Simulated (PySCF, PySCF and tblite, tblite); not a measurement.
# C₆H₁₀F₂: a scan of pseudorotation, part 2 of 4

PySCF and tblite. Atoms count from 0.

### 8 Shieldings, coordinate held at 287.9: PBE0/pcSseg-1 in chloroform

Job settings and geometry (Å):

```
{"job": {"kind": "nmr", "xc": "PBE0", "basis": "pcSseg-1", "solvent": "chloroform", "every": 2, "pop": false}, "charge": 0, "multiplicity": 1}
C      2.155025    -0.149717     0.198534
C      0.750782     0.372212    -0.063890
C      0.040754    -0.330607    -1.226669
C     -1.432573     0.020998    -1.026232
C     -1.604603     0.120216     0.492799
F     -2.351598    -0.912921     0.982618
F     -2.317004     1.235674     0.833493
C     -0.205783     0.138635     1.111218
H      2.789155     0.019186    -0.668306
H      2.596945     0.359669     1.051330
H      2.132620    -1.216975     0.408053
H      0.798874     1.445376    -0.275034
H      0.183901    -1.409111    -1.142314
H      0.411703    -0.007592    -2.197410
H     -1.666432     0.994160    -1.458621
H     -2.113421    -0.719814    -1.442572
H     -0.134824     0.900498     1.885255
H     -0.021318    -0.837075     1.562827
```

What it wrote:

```text
coarse grid: 14888 points
cycle   1  E = -433.6856881695  dE =  9.912e-01  |g| = 7.406e-01  |ddm| = 3.621e+00
cycle   2  E = -433.6217043311  dE =  6.398e-02  |g| = 1.003e+00  |ddm| = 1.001e+00
cycle   3  E = -433.7860471647  dE = -1.643e-01  |g| = 7.156e-02  |ddm| = 5.670e-01
cycle   4  E = -433.7869293711  dE = -8.822e-04  |g| = 3.451e-02  |ddm| = 7.377e-02
cycle   5  E = -433.7871857292  dE = -2.564e-04  |g| = 4.778e-03  |ddm| = 2.868e-02
cycle   6  E = -433.7871901715  dE = -4.442e-06  |g| = 1.801e-03  |ddm| = 5.469e-03
final grid: 144176 points
cycle   7  E = -433.8501081128  dE = -5.575e-05  |g| = 9.945e-03  |ddm| = 3.323e-02
cycle   8  E = -433.8500928090  dE =  1.530e-05  |g| = 1.345e-02  |ddm| = 1.854e-02
cycle   9  E = -433.8501312036  dE = -3.839e-05  |g| = 9.756e-04  |ddm| = 1.016e-02
cycle  10  E = -433.8501313596  dE = -1.560e-07  |g| = 2.963e-04  |ddm| = 7.864e-04
cycle  11  E = -433.8501313744  dE = -1.476e-08  |g| = 5.820e-05  |ddm| = 2.136e-04
cycle  12  E = -433.8501313751  dE = -6.902e-10  |g| = 1.867e-05  |ddm| = 6.055e-05
converged SCF energy = -433.8501313751

GIAO shielding tensors (ppm)
atom      isotropic    diamagn.    paramagn.     s11        s22        s33       span
  0 C      165.570     245.124     -79.554    148.145    160.597    187.968     39.823
  1 C      149.201     247.891     -98.690    126.554    155.513    165.536     38.982
  2 C      150.484     248.737     -98.253    125.549    150.544    175.360     49.811
  3 C      144.094     250.284    -106.190    120.667    138.655    172.960     52.294
  4 C       45.759     245.933    -200.173     41.130     41.948     54.200     13.069
  5 F      279.508     473.392    -193.884    186.098    317.422    335.003    148.906
  6 F      277.460     473.351    -195.891    184.847    312.236    335.297    150.450
  7 C      136.742     250.424    -113.682    113.271    131.489    165.466     52.195
  8 H       30.397      28.775       1.622     25.796     27.795     37.601     11.805
  9 H       30.341      28.766       1.576     25.554     27.848     37.622     12.069
 10 H       30.989      29.762       1.226     27.095     29.381     36.490      9.395
 11 H       29.554      32.415      -2.861     26.142     28.142     34.379      8.238
 12 H       30.314      31.757      -1.444     26.150     29.626     35.165      9.015
 13 H       29.779      30.841      -1.062     25.313     27.639     36.384     11.070
 14 H       29.380      30.167      -0.787     25.161     28.467     34.512      9.352
 15 H       29.280      29.189       0.091     25.426     27.682     34.733      9.307
 16 H       29.213      30.614      -1.401     25.462     28.368     33.810      8.348
 17 H       29.923      31.582      -1.659     25.701     30.548     33.519      7.818
```

It took 26 s on 1 thread of Intel Xeon at 2.80GHz, shared host; peak memory 0.9 GiB.

Key values: HOMO -8.83 eV, LUMO 1.50 eV; dipole 3.03 D.

### 9 Shieldings, coordinate held at 36: PBE0/pcSseg-1 in chloroform

Job settings and geometry (Å):

```
{"job": {"kind": "nmr", "xc": "PBE0", "basis": "pcSseg-1", "solvent": "chloroform", "every": 2, "pop": false}, "charge": 0, "multiplicity": 1}
C      1.811084    -0.655233     0.295754
C      0.865680     0.478676    -0.094304
C      0.061518     0.125855    -1.368355
C     -1.397778    -0.094244    -0.945675
C     -1.376469    -0.126716     0.577965
F     -1.265318    -1.406702     1.042041
F     -2.545257     0.325688     1.117811
C     -0.184408     0.720116     0.998337
H      2.522810    -0.846224    -0.504507
H      2.368552    -0.393446     1.192438
H      1.251574    -1.566811     0.490787
H      1.457176     1.383970    -0.252020
H      0.467703    -0.776578    -1.823066
H      0.126606     0.926410    -2.104071
H     -2.036402     0.733424    -1.253058
H     -1.817699    -1.018279    -1.339525
H     -0.509725     1.760631     1.017895
H      0.166923     0.440830     1.990135
```

What it wrote:

```text
coarse grid: 14888 points
cycle   1  E = -433.6855185005  dE =  9.833e-01  |g| = 7.322e-01  |ddm| = 3.609e+00
cycle   2  E = -433.6270340192  dE =  5.848e-02  |g| = 9.801e-01  |ddm| = 9.887e-01
cycle   3  E = -433.7835408190  dE = -1.565e-01  |g| = 7.179e-02  |ddm| = 5.599e-01
cycle   4  E = -433.7843956578  dE = -8.548e-04  |g| = 3.501e-02  |ddm| = 7.356e-02
cycle   5  E = -433.7846572656  dE = -2.616e-04  |g| = 4.275e-03  |ddm| = 2.874e-02
cycle   6  E = -433.7846606542  dE = -3.389e-06  |g| = 1.680e-03  |ddm| = 4.952e-03
final grid: 144176 points
cycle   7  E = -433.8472917792  dE = -6.190e-05  |g| = 9.955e-03  |ddm| = 3.632e-02
cycle   8  E = -433.8472766984  dE =  1.508e-05  |g| = 1.330e-02  |ddm| = 1.871e-02
cycle   9  E = -433.8473159446  dE = -3.925e-05  |g| = 1.076e-03  |ddm| = 1.039e-02
cycle  10  E = -433.8473161177  dE = -1.731e-07  |g| = 3.279e-04  |ddm| = 8.602e-04
cycle  11  E = -433.8473161345  dE = -1.683e-08  |g| = 6.316e-05  |ddm| = 2.366e-04
cycle  12  E = -433.8473161353  dE = -7.647e-10  |g| = 2.011e-05  |ddm| = 6.829e-05
converged SCF energy = -433.8473161353

GIAO shielding tensors (ppm)
atom      isotropic    diamagn.    paramagn.     s11        s22        s33       span
  0 C      160.852     247.458     -86.606    136.109    162.567    183.881     47.772
  1 C      154.206     247.019     -92.812    131.136    163.733    167.750     36.614
  2 C      155.771     247.826     -92.055    128.564    156.435    182.314     53.750
  3 C      148.322     249.782    -101.460    120.676    145.667    178.623     57.947
  4 C       46.188     243.714    -197.526     33.422     51.037     54.105     20.683
  5 F      284.498     476.218    -191.720    211.176    292.593    349.724    138.548
  6 F      291.111     472.020    -180.908    167.632    326.800    378.902    211.270
  7 C      140.756     250.153    -109.397    118.519    142.831    160.916     42.397
  8 H       30.687      29.604       1.083     26.212     28.094     37.755     11.543
  9 H       30.687      29.639       1.047     26.150     27.854     38.056     11.905
 10 H       30.464      30.735      -0.271     25.883     31.063     34.447      8.563
 11 H       29.344      31.734      -2.390     25.412     26.849     35.771     10.359
 12 H       30.194      31.114      -0.921     25.691     29.181     35.708     10.017
 13 H       29.366      30.349      -0.983     24.585     27.490     36.022     11.437
 14 H       29.429      29.823      -0.394     24.711     28.358     35.218     10.507
 15 H       29.272      29.128       0.144     25.492     27.603     34.722      9.230
 16 H       29.303      30.995      -1.692     25.154     28.025     34.730      9.576
 17 H       29.853      30.933      -1.080     26.378     28.623     34.558      8.180
```

Run time: 26 s. Hardware: 1 thread of Intel Xeon at 2.80GHz, shared host; peak memory 0.96 GiB.

Key values: HOMO -8.74 eV, LUMO 1.34 eV; dipole 2.93 D.

### 10 Shieldings, coordinate held at 108: PBE0/pcSseg-1 in chloroform

Job settings and geometry (Å):

```
{"job": {"kind": "nmr", "xc": "PBE0", "basis": "pcSseg-1", "solvent": "chloroform", "every": 2, "pop": false}, "charge": 0, "multiplicity": 1}
C      1.691410    -0.782790     0.183934
C      0.896419     0.491534    -0.085729
C      0.026198     0.371623    -1.343901
C     -1.212592    -0.394597    -0.880309
C     -1.400453     0.016786     0.582027
F     -1.650104    -1.070581     1.370931
F     -2.506272     0.802895     0.742919
C     -0.132148     0.752428     1.021685
H      2.355345    -1.000110    -0.649443
H      2.296695    -0.665565     1.079716
H      1.027597    -1.630628     0.330452
H      1.592847     1.329155    -0.171044
H      0.542011    -0.138142    -2.155312
H     -0.261658     1.366074    -1.687738
H     -2.103285    -0.158052    -1.459943
H     -1.050655    -1.471451    -0.918931
H     -0.368150     1.814323     1.095709
H      0.196247     0.398197     1.997469
```

What it wrote:

```text
coarse grid: 14888 points
cycle   1  E = -433.6839676887  dE =  9.933e-01  |g| = 7.400e-01  |ddm| = 3.603e+00
cycle   2  E = -433.6218060500  dE =  6.216e-02  |g| = 9.972e-01  |ddm| = 9.872e-01
cycle   3  E = -433.7841656693  dE = -1.624e-01  |g| = 7.035e-02  |ddm| = 5.584e-01
cycle   4  E = -433.7849756844  dE = -8.100e-04  |g| = 3.584e-02  |ddm| = 7.301e-02
cycle   5  E = -433.7852510660  dE = -2.754e-04  |g| = 4.561e-03  |ddm| = 2.987e-02
cycle   6  E = -433.7852550218  dE = -3.956e-06  |g| = 1.733e-03  |ddm| = 5.362e-03
final grid: 144176 points
cycle   7  E = -433.8484517250  dE = -6.618e-05  |g| = 1.016e-02  |ddm| = 3.731e-02
cycle   8  E = -433.8484348920  dE =  1.683e-05  |g| = 1.380e-02  |ddm| = 1.893e-02
cycle   9  E = -433.8484762135  dE = -4.132e-05  |g| = 9.954e-04  |ddm| = 1.056e-02
cycle  10  E = -433.8484763649  dE = -1.515e-07  |g| = 3.448e-04  |ddm| = 8.207e-04
cycle  11  E = -433.8484763846  dE = -1.968e-08  |g| = 5.830e-05  |ddm| = 2.430e-04
cycle  12  E = -433.8484763853  dE = -6.665e-10  |g| = 1.796e-05  |ddm| = 6.206e-05
converged SCF energy = -433.8484763853

GIAO shielding tensors (ppm)
atom      isotropic    diamagn.    paramagn.     s11        s22        s33       span
  0 C      165.309     247.956     -82.647    140.262    167.876    187.789     47.528
  1 C      150.699     247.158     -96.459    130.422    158.661    163.012     32.590
  2 C      152.732     248.121     -95.389    129.310    154.273    174.614     45.305
  3 C      147.429     250.154    -102.725    123.675    137.145    181.467     57.792
  4 C       45.079     244.500    -199.421     40.194     41.073     53.970     13.776
  5 F      272.868     474.630    -201.762    174.541    312.900    331.163    156.622
  6 F      277.693     472.849    -195.156    183.421    316.639    333.020    149.599
  7 C      138.194     250.061    -111.866    118.502    136.187    159.893     41.391
  8 H       30.731      29.778       0.953     26.033     27.984     38.176     12.143
  9 H       30.611      29.742       0.868     26.168     27.982     37.681     11.513
 10 H       30.457      30.834      -0.377     25.908     30.847     34.618      8.710
 11 H       29.391      31.668      -2.277     25.008     27.090     36.075     11.067
 12 H       30.089      30.820      -0.732     26.004     27.569     36.693     10.689
 13 H       29.609      30.912      -1.304     25.118     27.502     36.207     11.089
 14 H       29.341      29.125       0.216     25.366     27.780     34.876      9.510
 15 H       29.198      30.415      -1.218     26.065     27.857     33.671      7.606
 16 H       29.237      30.653      -1.416     24.841     28.401     34.470      9.628
 17 H       29.641      30.725      -1.085     26.229     28.642     34.050      7.821
```

It took 26 s on 1 thread of Intel Xeon at 2.80GHz, shared host; peak memory 0.9 GiB.

Key values: HOMO -8.85 eV, LUMO 1.46 eV; dipole 2.99 D.

### 11 Shieldings, coordinate held at 179.9: PBE0/pcSseg-1 in chloroform

Job settings and geometry (Å):

```
{"job": {"kind": "nmr", "xc": "PBE0", "basis": "pcSseg-1", "solvent": "chloroform", "every": 2, "pop": false}, "charge": 0, "multiplicity": 1}
C      1.990991    -0.496789     0.094467
C      0.808258     0.451836    -0.071907
C     -0.039900     0.107551    -1.319017
C     -1.369168    -0.440976    -0.801923
C     -1.549249     0.272192     0.529975
F     -2.419380    -0.376971     1.355847
F     -2.103714     1.508094     0.354825
C     -0.152403     0.372449     1.128857
H      2.668368    -0.410121    -0.751920
H      2.544410    -0.260145     1.000222
H      1.649060    -1.527414     0.158335
H      1.193296     1.469555    -0.166057
H      0.466031    -0.612868    -1.958588
H     -0.223662     1.008915    -1.903864
H     -2.203605    -0.251502    -1.474189
H     -1.312182    -1.510593    -0.598722
H     -0.076437     1.233520     1.790417
H      0.023555    -0.530779     1.713396
```

What it wrote:

```text
coarse grid: 14888 points
cycle   1  E = -433.6863737225  dE =  9.874e-01  |g| = 7.328e-01  |ddm| = 3.618e+00
cycle   2  E = -433.6263241231  dE =  6.005e-02  |g| = 9.843e-01  |ddm| = 9.880e-01
cycle   3  E = -433.7845640959  dE = -1.582e-01  |g| = 7.080e-02  |ddm| = 5.607e-01
cycle   4  E = -433.7853992637  dE = -8.352e-04  |g| = 3.471e-02  |ddm| = 7.306e-02
cycle   5  E = -433.7856573197  dE = -2.581e-04  |g| = 4.631e-03  |ddm| = 2.922e-02
cycle   6  E = -433.7856615217  dE = -4.202e-06  |g| = 1.675e-03  |ddm| = 5.468e-03
final grid: 144176 points
cycle   7  E = -433.8479811280  dE = -5.565e-05  |g| = 1.028e-02  |ddm| = 3.398e-02
cycle   8  E = -433.8479645200  dE =  1.661e-05  |g| = 1.395e-02  |ddm| = 1.919e-02
cycle   9  E = -433.8480057895  dE = -4.127e-05  |g| = 1.011e-03  |ddm| = 1.060e-02
cycle  10  E = -433.8480059558  dE = -1.663e-07  |g| = 2.979e-04  |ddm| = 8.196e-04
cycle  11  E = -433.8480059706  dE = -1.475e-08  |g| = 5.673e-05  |ddm| = 2.162e-04
cycle  12  E = -433.8480059712  dE = -6.344e-10  |g| = 1.910e-05  |ddm| = 6.101e-05
converged SCF energy = -433.8480059712

GIAO shielding tensors (ppm)
atom      isotropic    diamagn.    paramagn.     s11        s22        s33       span
  0 C      161.563     246.553     -84.990    144.280    156.488    183.920     39.640
  1 C      155.596     246.974     -91.378    131.576    165.945    169.267     37.691
  2 C      155.015     247.991     -92.977    126.484    158.262    180.298     53.814
  3 C      149.223     250.430    -101.208    125.291    145.695    176.682     51.391
  4 C       46.235     246.563    -200.328     33.629     50.983     54.093     20.465
  5 F      295.219     472.372    -177.153    175.129    329.054    381.474    206.344
  6 F      294.609     475.039    -180.430    230.677    299.531    353.618    122.941
  7 C      140.166     249.936    -109.770    113.587    140.395    166.516     52.929
  8 H       30.503      29.199       1.304     25.972     27.759     37.777     11.804
  9 H       30.541      29.155       1.385     25.780     28.170     37.672     11.893
 10 H       30.752      30.344       0.407     26.925     29.685     35.645      8.720
 11 H       29.348      31.835      -2.486     25.817     26.907     35.321      9.505
 12 H       30.280      31.056      -0.776     25.814     29.003     36.023     10.209
 13 H       29.445      30.897      -1.453     25.026     27.552     35.756     10.730
 14 H       29.582      29.206       0.376     25.691     27.467     35.587      9.896
 15 H       29.488      30.633      -1.145     25.808     28.189     34.468      8.660
 16 H       29.180      30.228      -1.047     25.531     28.007     34.004      8.473
 17 H       30.011      31.427      -1.416     25.671     30.381     33.981      8.310
```

Run time: 26 s. Hardware: 1 thread of Intel Xeon at 2.80GHz, shared host; peak memory 1 GiB.

In short: HOMO -8.83 eV, LUMO 1.48 eV; dipole 2.93 D.

### 12 Shieldings, coordinate held at 252.2: PBE0/pcSseg-1 in chloroform

Job settings and geometry (Å):

```
{"job": {"kind": "nmr", "xc": "PBE0", "basis": "pcSseg-1", "solvent": "chloroform", "every": 2, "pop": false}, "charge": 0, "multiplicity": 1}
C      2.158550    -0.156905     0.071803
C      0.740643     0.369026    -0.087817
C     -0.027906    -0.297754    -1.239738
C     -1.515920    -0.164603    -0.885520
C     -1.554529     0.279553     0.579782
F     -2.483324    -0.412907     1.300853
F     -1.952799     1.583156     0.680900
C     -0.146528     0.101239     1.129755
H      2.731708     0.025173    -0.834005
H      2.658118     0.339622     0.899978
H      2.149485    -1.227328     0.266723
H      0.773191     1.449549    -0.260074
H      0.251021    -1.350846    -1.295057
H      0.203410     0.163115    -2.197638
H     -2.015861     0.587611    -1.495170
H     -2.053670    -1.104995    -0.992713
H      0.043040     0.777506     1.961130
H     -0.038145    -0.928496     1.472550
```

What it wrote:

```text
coarse grid: 14888 points
cycle   1  E = -433.6878967143  dE =  9.914e-01  |g| = 7.369e-01  |ddm| = 3.629e+00
cycle   2  E = -433.6252953665  dE =  6.260e-02  |g| = 9.953e-01  |ddm| = 1.003e+00
cycle   3  E = -433.7872171915  dE = -1.619e-01  |g| = 7.143e-02  |ddm| = 5.686e-01
cycle   4  E = -433.7880896115  dE = -8.724e-04  |g| = 3.443e-02  |ddm| = 7.385e-02
cycle   5  E = -433.7883443942  dE = -2.548e-04  |g| = 4.775e-03  |ddm| = 2.895e-02
cycle   6  E = -433.7883488570  dE = -4.463e-06  |g| = 1.768e-03  |ddm| = 5.568e-03
final grid: 144176 points
cycle   7  E = -433.8499568031  dE = -5.601e-05  |g| = 9.864e-03  |ddm| = 3.809e-02
cycle   8  E = -433.8499420272  dE =  1.478e-05  |g| = 1.329e-02  |ddm| = 1.835e-02
cycle   9  E = -433.8499794112  dE = -3.738e-05  |g| = 9.736e-04  |ddm| = 1.011e-02
cycle  10  E = -433.8499795673  dE = -1.561e-07  |g| = 2.854e-04  |ddm| = 7.834e-04
cycle  11  E = -433.8499795810  dE = -1.371e-08  |g| = 5.776e-05  |ddm| = 2.084e-04
cycle  12  E = -433.8499795817  dE = -6.764e-10  |g| = 1.862e-05  |ddm| = 6.002e-05
converged SCF energy = -433.8499795817

GIAO shielding tensors (ppm)
atom      isotropic    diamagn.    paramagn.     s11        s22        s33       span
  0 C      165.400     245.100     -79.700    147.965    160.467    187.768     39.803
  1 C      150.591     248.034     -97.442    127.497    160.951    163.325     35.829
  2 C      153.145     248.471     -95.326    125.664    154.853    178.918     53.253
  3 C      146.874     250.080    -103.206    120.154    141.407    179.060     58.906
  4 C       46.258     246.303    -200.045     35.594     48.839     54.342     18.748
  5 F      288.816     472.463    -183.647    174.769    327.407    364.273    189.504
  6 F      280.810     475.050    -194.239    207.854    283.931    350.646    142.792
  7 C      138.187     250.407    -112.220    115.596    136.955    162.011     46.415
  8 H       30.394      28.769       1.624     25.819     27.802     37.559     11.740
  9 H       30.352      28.787       1.565     25.511     27.867     37.678     12.166
 10 H       30.983      29.763       1.220     27.107     29.323     36.519      9.411
 11 H       29.514      32.452      -2.938     26.010     28.338     34.193      8.183
 12 H       30.254      31.609      -1.356     25.564     29.838     35.360      9.796
 13 H       29.674      30.768      -1.094     25.106     27.713     36.201     11.095
 14 H       29.257      29.392      -0.135     24.928     28.287     34.557      9.629
 15 H       29.280      29.633      -0.353     24.949     28.186     34.706      9.757
 16 H       29.446      30.730      -1.284     25.870     28.214     34.255      8.385
 17 H       30.014      31.701      -1.686     26.141     30.001     33.901      7.760
```

It took 26 s on 1 thread of Intel Xeon at 2.80GHz, shared host; peak memory 0.9 GiB.

In short: HOMO -8.80 eV, LUMO 1.52 eV; dipole 2.97 D.

(Part 2 of 4 ends here.)
